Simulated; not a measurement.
# C2H7FOSi, SMILES CC(O)(F)[SiH3]: energies of removing a hydrogen

Computed with the program's Python interface.

Run as a notebook:

In [1]:
```python
import dft as az
from ase import Atoms

params = {
    'basis_set': 'def2-SVP',
    'xc': 'r2scan',
}
```

In [2]:
```python
def energy(molecule, charge=0, unpaired=0):
    calc = (
        molecule.calculation()
        .basis(gaussian=params['basis_set'])
        .functional(params['xc'])
    )
    if charge:
        calc = calc.charge(charge)
    if unpaired:
        calc = calc.spin('collinear', total=unpaired)
    report = calc.run(threads=1).report
    if report['published_state_doubts']:
        print('  doubts:', report['published_state_doubts'])
    return report['free_energy_ev']
```

In [3]:
```python
def without(molecule, index):
    rest = az.Crystal.molecule()
    for i, site in enumerate(molecule.cartesian_sites):
        if i != index:
            rest = rest.atom(site.symbol, site.position_ang)
    return rest
```

In [4]:
```python
atoms = Atoms(['C', 'C', 'O', 'F', 'Si', 'H', 'H', 'H', 'H', 'H', 'H', 'H'], positions=[
    (-0.9657, -0.4118, 0.9716),
    (-0.0755, 0.4425, 0.0763),
    (-0.9034, 1.3776, -0.6675),
    (0.7469, 1.2496, 0.8993),
    (1.1367, -0.6055, -0.9535),
    (-1.6371, 0.3174, 1.5643),
    (-0.4372, -1.0124, 1.6549),
    (-1.6545, -0.9674, 0.3544),
    (-0.5757, 2.2561, -0.2663),
    (2.0588, 0.2555, -1.7153),
    (0.3998, -1.5024, -1.851),
    (1.984, -1.4544, -0.0333),
])
geometry = az.Crystal.molecule_from_ase(atoms)
```

In [5]:
```python
whole = energy(geometry, 0)
hydrogen = energy(az.Crystal.molecule().atom('H', (0, 0, 0)), 0, 1)
print(f'E(molecule) = {whole:.5f} eV, E(H) = {hydrogen:.5f} eV')
for index in [7, 8, 11]:
    radical = energy(without(geometry, index), 0, 1)
    print(f'H{index}: homolysis {23.060548 * (radical + hydrogen - whole):.1f} kcal/mol')
    anion = energy(without(geometry, index), -1)
    print(f'H{index}: loss of a proton {23.060548 * (anion - whole):.1f} kcal/mol')
```
```text
E(molecule) = -14816.97519 eV, E(H) = -13.58417 eV
H7: homolysis 112.7 kcal/mol
H7: loss of a proton 413.4 kcal/mol
H8: homolysis 101.6 kcal/mol
H8: loss of a proton 378.3 kcal/mol
H11: homolysis 91.9 kcal/mol
H11: loss of a proton 393.0 kcal/mol
```

What to keep in mind:
- Total energies depend on the basis set; only differences at equal settings carry meaning.
- The geometry is a force-field or estimated start, not a minimum of this method, and the basis set is short of its limit. All parts are taken at fixed geometry, without zero-point energy.
- Anions want diffuse functions, which this basis lacks.
- The whole script took 26 s on 1 thread of AMD EPYC 9R45 96-Core Processor (Zen 5), with other jobs on the host, peak memory 0.3 GiB.

(Lines on the test bed's own set-up are left out of the output.)
